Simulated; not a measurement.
# Filling a parabolic well with ω = 0.082 hartree*, 20 to 28 electrons, part 3 of 3

a radial solver, non-relativistic spin-polarised Kohn-Sham, LDA (Slater exchange, Perdew-Wang correlation), spherically averaged shells. Earlier steps stand in the parts before.

## (8) N = 26

Next run: add 1f up. The run's settings:

```ini
kind = parabolic
xc = PW
omega = 0.082  # hartree
z = 0  # e
electrons = 26
background = 0  # e
configuration = 1s2 1p6 1d10 2s2 1f(up 6, down 0)
```

Main fields of the result record, rounded:

```text
{
  "status": "converged",
  "energy_total [hartree]": 37.0694568,
  "energy_kinetic [hartree]": 1.104415,
  "energy_external [hartree]": 12.82085,
  "energy_hartree [hartree]": 26.00319,
  "energy_xc [hartree]": -2.859,
  "energy_background [hartree]": 0.0,
  "orbitals [level, occupation, hartree, mean radius in bohr]": [
    ["1s up", 1, 2.36032, 10.1662],
    ["1p up", 3, 2.37267, 11.4323],
    ["1d up", 5, 2.39005, 12.2366],
    ["2s up", 1, 2.40491, 8.67677],
    ["1f up", 6, 2.41188, 12.8512],
    ["1s down", 1, 2.36637, 9.50971],
    ["1p down", 3, 2.38062, 11.168],
    ["1d down", 5, 2.39889, 12.1403],
    ["2s down", 1, 2.40843, 9.07093]
  ],
  "r2_mean [bohr^2]": 146.6715,
  "mag [bohr magneton]": 6,
  "err": 2e-10
}
```

Next run: add 1f down. Changed: configuration = 1s2 1p6 1d10 2s2 1f(up 5, down 1).

Result:

```text
{
  "status": "converged",
  "energy_total [hartree]": 37.07712,
  "energy_kinetic [hartree]": 1.103355,
  "energy_external [hartree]": 12.82427,
  "energy_hartree [hartree]": 25.99996,
  "energy_xc [hartree]": -2.850465,
  "energy_background [hartree]": 0.0,
  "orbitals [level, occupation, hartree, mean radius in bohr]": [
    ["1s up", 1, 2.36114, 10.0676],
    ["1p up", 3, 2.37376, 11.3935],
    ["1d up", 5, 2.39126, 12.2221],
    ["2s up", 1, 2.4052, 8.72836],
    ["1f up", 5, 2.41316, 12.8487],
    ["1s down", 1, 2.36516, 9.63396],
    ["1p down", 3, 2.37903, 11.2204],
    ["1d down", 5, 2.39712, 12.1596],
    ["2s down", 1, 2.40753, 8.98907],
    ["1f down", 1, 2.41927, 12.841]
  ],
  "r2_mean [bohr^2]": 146.7106,
  "mag [bohr magneton]": 4,
  "err": 1.5e-09
}
```

Next run: add 2p up. Changed: configuration = 1s2 1p6 1d10 2s2 1f(up 5, down 0) 2p(up 1, down 0).

Result:

```text
{
  "status": "converged",
  "energy_total [hartree]": 37.0930736,
  "energy_kinetic [hartree]": 1.114097,
  "energy_external [hartree]": 12.83187,
  "energy_hartree [hartree]": 25.99164,
  "energy_xc [hartree]": -2.844534,
  "energy_background [hartree]": 0.0,
  "orbitals [level, occupation, hartree, mean radius in bohr]": [
    ["1s up", 1, 2.36046, 10.3718],
    ["1p up", 3, 2.37227, 11.5031],
    ["1d up", 5, 2.38942, 12.2754],
    ["2s up", 1, 2.40671, 8.73472],
    ["1f up", 5, 2.41111, 12.877],
    ["2p up", 1, 2.43536, 10.018],
    ["1s down", 1, 2.36805, 10.1948],
    ["1p down", 3, 2.38034, 11.4373],
    ["1d down", 5, 2.39771, 12.2561],
    ["2s down", 1, 2.41309, 8.80957]
  ],
  "r2_mean [bohr^2]": 146.7976,
  "mag [bohr magneton]": 6,
  "err": 1.3e-10
}
```

Next run: move 2s down to 1f up. Changed: configuration = 1s2 1p6 1d10 2s(up 1, down 0) 1f(up 7, down 0).

Result:

```text
{
  "status": "converged",
  "energy_total [hartree]": 37.0734465,
  "energy_kinetic [hartree]": 1.119654,
  "energy_external [hartree]": 12.82598,
  "energy_hartree [hartree]": 26.0019,
  "energy_xc [hartree]": -2.87408,
  "energy_background [hartree]": 0.0,
  "orbitals [level, occupation, hartree, mean radius in bohr]": [
    ["1s up", 1, 2.35664, 9.23263],
    ["1p up", 3, 2.37164, 11.2294],
    ["1d up", 5, 2.38969, 12.181],
    ["2s up", 1, 2.39515, 8.82768],
    ["1f up", 7, 2.41175, 12.8369],
    ["1s down", 1, 2.36615, 9.09215],
    ["1p down", 3, 2.38174, 10.9727],
    ["1d down", 5, 2.4007, 12.0559]
  ],
  "r2_mean [bohr^2]": 146.7302,
  "mag [bohr magneton]": 8,
  "err": 1.1e-09
}
```

| candidate | configuration | above the lowest (hartree*) |
| --- | --- | --- |
| add 1f up | 1s2 1p6 1d10 2s2 1f(up 6, down 0) | lowest |
| add 1f down | 1s2 1p6 1d10 2s2 1f(up 5, down 1) | 0.00766 |
| add 2p up | 1s2 1p6 1d10 2s2 1f(up 5, down 0) 2p(up 1, down 0) | 0.0236 |
| move 2s down to 1f up | 1s2 1p6 1d10 2s(up 1, down 0) 1f(up 7, down 0) | 0.00399 |

Lowest: 1s2 1p6 1d10 2s2 1f(up 6, down 0).

From the same record, its empty bound levels (hartree) and its density (bohr, e/bohr³):

```text
empty: [["2p up", 2.4349], ["1g up", 2.4377], ["2d up", 2.4671], ["1f down", 2.4211], ["2p down", 2.4388], ["1g down", 2.447], ["2d down", 2.4717]]
r: [0.4844, 1.702, 2.919, 4.136, 5.354, 6.571, 7.788, 9.005, 10.22, 11.44, 12.66, 13.87, 15.09, 16.31, 17.53, 18.74, 19.96, 21.18, 22.4, 23.61]
n: [0.002398, 0.002248, 0.001975, 0.001669, 0.001437, 0.001361, 0.001465, 0.001697, 0.001938, 0.002027, 0.001826, 0.001345, 0.0007658, 0.0003254, 0.0001012, 2.324e-05, 3.864e-06, 4.743e-07, 4.277e-08, 2.982e-09]
```

## (9) 27 electrons

Next run: add 1f up. The run's settings:

```ini
kind = parabolic
xc = PW
omega = 0.082  # hartree
z = 0  # e
electrons = 27
background = 0  # e
configuration = 1s2 1p6 1d10 2s2 1f(up 7, down 0)
```

Main fields of the result record, rounded:

```text
{
  "status": "converged",
  "energy_total [hartree]": 39.5121738,
  "energy_kinetic [hartree]": 1.145945,
  "energy_external [hartree]": 13.65214,
  "energy_hartree [hartree]": 27.69052,
  "energy_xc [hartree]": -2.976431,
  "energy_background [hartree]": 0.0,
  "orbitals [level, occupation, hartree, mean radius in bohr]": [
    ["1s up", 1, 2.42283, 10.2321],
    ["1p up", 3, 2.43504, 11.5478],
    ["1d up", 5, 2.45206, 12.3672],
    ["2s up", 1, 2.46601, 8.75949],
    ["1f up", 7, 2.47344, 12.9868],
    ["1s down", 1, 2.42949, 9.43766],
    ["1p down", 3, 2.44396, 11.229],
    ["1d down", 5, 2.46204, 12.2517],
    ["2s down", 1, 2.47007, 9.25164]
  ],
  "r2_mean [bohr^2]": 150.3971,
  "mag [bohr magneton]": 7,
  "err": 1.8e-10
}
```

Next run: add 1f down. Changed: configuration = 1s2 1p6 1d10 2s2 1f(up 6, down 1).

Result:

```text
{
  "status": "converged",
  "energy_total [hartree]": 39.5210725,
  "energy_kinetic [hartree]": 1.144714,
  "energy_external [hartree]": 13.65611,
  "energy_hartree [hartree]": 27.68676,
  "energy_xc [hartree]": -2.966517,
  "energy_background [hartree]": 0.0,
  "orbitals [level, occupation, hartree, mean radius in bohr]": [
    ["1s up", 1, 2.42357, 10.1306],
    ["1p up", 3, 2.43605, 11.5084],
    ["1d up", 5, 2.4532, 12.3524],
    ["2s up", 1, 2.46625, 8.81356],
    ["1f up", 6, 2.47464, 12.984],
    ["1s down", 1, 2.42832, 9.56822],
    ["1p down", 3, 2.44239, 11.2849],
    ["1d down", 5, 2.46028, 12.2723],
    ["2s down", 1, 2.46912, 9.16266],
    ["1f down", 1, 2.48203, 12.9737]
  ],
  "r2_mean [bohr^2]": 150.4408,
  "mag [bohr magneton]": 5,
  "err": 9.9e-10
}
```

Next run: add 2p up. Changed: configuration = 1s2 1p6 1d10 2s2 1f(up 6, down 0) 2p(up 1, down 0).

Result:

```text
{
  "status": "converged",
  "energy_total [hartree]": 39.5350184,
  "energy_kinetic [hartree]": 1.15542,
  "energy_external [hartree]": 13.66291,
  "energy_hartree [hartree]": 27.67837,
  "energy_xc [hartree]": -2.961686,
  "energy_background [hartree]": 0.0,
  "orbitals [level, occupation, hartree, mean radius in bohr]": [
    ["1s up", 1, 2.42297, 10.4446],
    ["1p up", 3, 2.43463, 11.6186],
    ["1d up", 5, 2.45143, 12.4045],
    ["2s up", 1, 2.46777, 8.80758],
    ["1f up", 6, 2.47267, 13.0108],
    ["2p up", 1, 2.49616, 10.0753],
    ["1s down", 1, 2.43137, 10.1711],
    ["1p down", 3, 2.44374, 11.5151],
    ["1d down", 5, 2.46089, 12.3721],
    ["2s down", 1, 2.47457, 8.93969]
  ],
  "r2_mean [bohr^2]": 150.5157,
  "mag [bohr magneton]": 7,
  "err": 3.3e-10
}
```

| candidate | configuration | above the lowest (hartree*) |
| --- | --- | --- |
| add 1f up | 1s2 1p6 1d10 2s2 1f(up 7, down 0) | lowest |
| add 1f down | 1s2 1p6 1d10 2s2 1f(up 6, down 1) | 0.00890 |
| add 2p up | 1s2 1p6 1d10 2s2 1f(up 6, down 0) 2p(up 1, down 0) | 0.0228 |

The series goes on from 1s2 1p6 1d10 2s2 1f(up 7, down 0).

## (10) Electron number 28

Next run: add 1f down. The run's settings:

```ini
kind = parabolic
xc = PW
omega = 0.082  # hartree
z = 0  # e
electrons = 28
background = 0  # e
configuration = 1s2 1p6 1d10 2s2 1f(up 7, down 1)
```

Main fields of the result record, rounded:

```text
{
  "status": "converged",
  "energy_total [hartree]": 42.0261902,
  "energy_kinetic [hartree]": 1.184841,
  "energy_external [hartree]": 14.50785,
  "energy_hartree [hartree]": 29.41671,
  "energy_xc [hartree]": -3.083217,
  "energy_background [hartree]": 0.0,
  "orbitals [level, occupation, hartree, mean radius in bohr]": [
    ["1s up", 1, 2.48532, 10.1875],
    ["1p up", 3, 2.49767, 11.6202],
    ["1d up", 5, 2.5145, 12.4802],
    ["2s up", 1, 2.52668, 8.90198],
    ["1f up", 7, 2.53549, 13.1172],
    ["1s down", 1, 2.49069, 9.48807],
    ["1p down", 3, 2.50499, 11.3423],
    ["1d down", 5, 2.52271, 12.3813],
    ["2s down", 1, 2.53009, 9.34851],
    ["1f down", 1, 2.54408, 13.1037]
  ],
  "r2_mean [bohr^2]": 154.1159,
  "mag [bohr magneton]": 6,
  "err": 1.5e-10
}
```

Next run: add 2p up. Changed: configuration = 1s2 1p6 1d10 2s2 1f(up 7, down 0) 2p(up 1, down 0).

Result:

```text
{
  "status": "converged",
  "energy_total [hartree]": 42.0382103,
  "energy_kinetic [hartree]": 1.195477,
  "energy_external [hartree]": 14.51388,
  "energy_hartree [hartree]": 29.4083,
  "energy_xc [hartree]": -3.079447,
  "energy_background [hartree]": 0.0,
  "orbitals [level, occupation, hartree, mean radius in bohr]": [
    ["1s up", 1, 2.48478, 10.5111],
    ["1p up", 3, 2.49631, 11.7306],
    ["1d up", 5, 2.51279, 12.5311],
    ["2s up", 1, 2.5282, 8.88353],
    ["1f up", 7, 2.53361, 13.1425],
    ["2p up", 1, 2.55632, 10.132],
    ["1s down", 1, 2.4939, 10.1328],
    ["1p down", 3, 2.5064, 11.5866],
    ["1d down", 5, 2.52335, 12.4846],
    ["2s down", 1, 2.5354, 9.08189]
  ],
  "r2_mean [bohr^2]": 154.1799,
  "mag [bohr magneton]": 8,
  "err": 1.2e-09
}
```

Next run: add 1g up. Changed: configuration = 1s2 1p6 1d10 2s2 1f(up 7, down 0) 1g(up 1, down 0).

Result:

```text
{
  "status": "converged",
  "energy_total [hartree]": 42.0409462,
  "energy_kinetic [hartree]": 1.209555,
  "energy_external [hartree]": 14.51931,
  "energy_hartree [hartree]": 29.40458,
  "energy_xc [hartree]": -3.092504,
  "energy_background [hartree]": 0.0,
  "orbitals [level, occupation, hartree, mean radius in bohr]": [
    ["1s up", 1, 2.48406, 10.2788],
    ["1p up", 3, 2.49617, 11.6514],
    ["1d up", 5, 2.5129, 12.4889],
    ["2s up", 1, 2.5259, 8.85111],
    ["1f up", 7, 2.53386, 13.1153],
    ["1g up", 1, 2.55869, 13.6326],
    ["1s down", 1, 2.49102, 9.32017],
    ["1p down", 3, 2.50585, 11.2488],
    ["1d down", 5, 2.52387, 12.333],
    ["2s down", 1, 2.53052, 9.45839]
  ],
  "r2_mean [bohr^2]": 154.2376,
  "mag [bohr magneton]": 8,
  "err": 8.6e-10
}
```

| candidate | configuration | above the lowest (hartree*) |
| --- | --- | --- |
| add 1f down | 1s2 1p6 1d10 2s2 1f(up 7, down 1) | lowest |
| add 2p up | 1s2 1p6 1d10 2s2 1f(up 7, down 0) 2p(up 1, down 0) | 0.0120 |
| add 1g up | 1s2 1p6 1d10 2s2 1f(up 7, down 0) 1g(up 1, down 0) | 0.0148 |

The series goes on from 1s2 1p6 1d10 2s2 1f(up 7, down 1).

From the same record, its empty bound levels (hartree) and its density (bohr, e/bohr³):

```text
empty: [["2p up", 2.5562], ["1g up", 2.5603], ["2d up", 2.5878], ["2p down", 2.5597], ["1g down", 2.569], ["2d down", 2.592]]
r: [0.4966, 1.744, 2.992, 4.24, 5.488, 6.736, 7.983, 9.231, 10.48, 11.73, 12.97, 14.22, 15.47, 16.72, 17.97, 19.21, 20.46, 21.71, 22.96, 24.2]
n: [0.002385, 0.002229, 0.001946, 0.001631, 0.001397, 0.001329, 0.001445, 0.001689, 0.001942, 0.002043, 0.00185, 0.00136, 0.0007672, 0.0003188, 9.543e-05, 2.079e-05, 3.228e-06, 3.641e-07, 2.974e-08, 1.848e-09]
```

## (11) The series side by side

| N | configuration | unpaired | chemical potential (hartree*) | addition energy (hartree*) | rms radius (bohr*) |
| --- | --- | --- | --- | --- | --- |
| 20 | 1s2 1p6 1d10 2s2 | 0 | 1.989 | 0.0716 | 11.1 |
| 21 | 1s2 1p6 1d10 2s2 1f(up 1, down 0) | 1 | 2.061 | 0.0654 | 11.3 |
| 22 | 1s2 1p6 1d10 2s2 1f(up 2, down 0) | 2 | 2.126 | 0.0647 | 11.5 |
| 23 | 1s2 1p6 1d10 2s2 1f(up 3, down 0) | 3 | 2.191 | 0.0639 | 11.6 |
| 24 | 1s2 1p6 1d10 2s2 1f(up 4, down 0) | 4 | 2.255 | 0.0632 | 11.8 |
| 25 | 1s2 1p6 1d10 2s2 1f(up 5, down 0) | 5 | 2.318 | 0.0625 | 12.0 |
| 26 | 1s2 1p6 1d10 2s2 1f(up 6, down 0) | 6 | 2.381 | 0.0619 | 12.1 |
| 27 | 1s2 1p6 1d10 2s2 1f(up 7, down 0) | 7 | 2.443 | 0.0713 | 12.3 |
| 28 | 1s2 1p6 1d10 2s2 1f(up 7, down 1) | 6 | 2.514 | - | 12.4 |

Chemical potential E(N) - E(N-1); addition energy E(N+1) + E(N-1) - 2E(N).

Density of N = 28:

r (bohr*), 1000 × density and a bar:
```
     0.50       2.39 ##############################
     2.37       2.10 ##########################
     4.24       1.63 #####################
     6.11       1.34 #################
     7.98       1.44 ##################
     9.86       1.82 #######################
    11.73       2.04 ##########################
    13.60       1.63 #####################
    15.47       0.77 ##########
    17.34       0.18 ##
    19.21       0.02 
    21.09       0.00 
    22.96       0.00 
    24.83       0.00
```

## (12) What came out

What follows sums up all 3 parts.

| quantity | value |
| --- | --- |
| closed shells at N | 20 |
| largest addition energy | 0.0716 hartree* at N = 20 (of N = 20 to 27) |
| most unpaired electrons | 7 at N = 27 |
| polarisability at N = 20 | 2974 bohr*³ |
| configuration at N = 28 | 1s2 1p6 1d10 2s2 1f(up 7, down 1) |

**Reading.** All occupied shells are full at N = 20, and the second difference peaks there. Among the lowest states kept at each count, up to 7 electrons are unpaired (N = 27), since exchange favours parallel spins. In a parabolic well without a central charge the polarisability is N/ω² whatever the interaction, here 2974. Only a few candidates are tried at each count, so a lower state may have been missed.
